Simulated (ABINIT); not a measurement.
Hf2Pt:

```
CELL_PARAMETERS angstrom
3.56523 0.00000 0.00000
0.00000 3.56523 0.00000
0.00000 0.00000 4.83579
ATOMIC_POSITIONS crystal
Hf 0.50000 0.50000 0.00000
Hf 0.00000 0.00000 0.00000
Pt 0.00000 0.00000 0.50000
```

The cell was built by a generator and needn't be a form met in nature.

```yaml
Program: ABINIT 10.8.3 (patched build)
Task: relaxation of cell and atoms
Functional: PBE
Potentials_or_basis: JTH PAW PBE v2.0
Cutoff: 544 eV
k_mesh: 8 × 8 × 6
Occupations: fermi-dirac, width 0.05 eV
Spin: no spin polarisation
```

At the start: pressure 26.9 GPa; volume 20.49 Å³/atom.

**Question.** Where does the relaxation end?

**Answer.** Over 5 steps the energy falls by 353.2 meV/atom and the volume is 25.67 Å³/atom (+25.3 %); space group P4/mmm (No. 123, to 0.05 Å).

Step by step:
```
step  energy change (eV)  largest force (eV/Å)  pressure (GPa)  volume (Å³)
   1              0.0000                0.0000           26.92        61.47
   2             -0.6555                0.0000           14.36        66.67
   3             -1.0368                0.0000            2.85        74.27
   4             -1.0589                0.0000            0.47        76.53
   5             -1.0596                0.0000            0.02        77.00
```

Final structure:
```cif
data_structure
_symmetry_space_group_name_H-M 'P 1'
_symmetry_Int_Tables_number 1
_cell_length_a 3.8432
_cell_length_b 3.8432
_cell_length_c 5.2129
_cell_angle_alpha 90.000
_cell_angle_beta 90.000
_cell_angle_gamma 90.000
_cell_volume 77.00
loop_
_atom_site_label
_atom_site_type_symbol
_atom_site_fract_x
_atom_site_fract_y
_atom_site_fract_z
_atom_site_occupancy
Hf1 Hf 0.50000 0.50000 0.00000 1
Hf2 Hf 0.00000 0.00000 0.00000 1
Pt1 Pt 0.00000 0.00000 0.50000 1
```

Caveat: the volume moved by over 15 %; the atomic spheres overlap.

The PBE cell relaxation behind this (3 atoms in its input) took 11 min of wall time on one thread of Arm Neoverse V2. Command: `abinit run.abi > log 2>&1`. The host was shared with other jobs, which can slow a run.
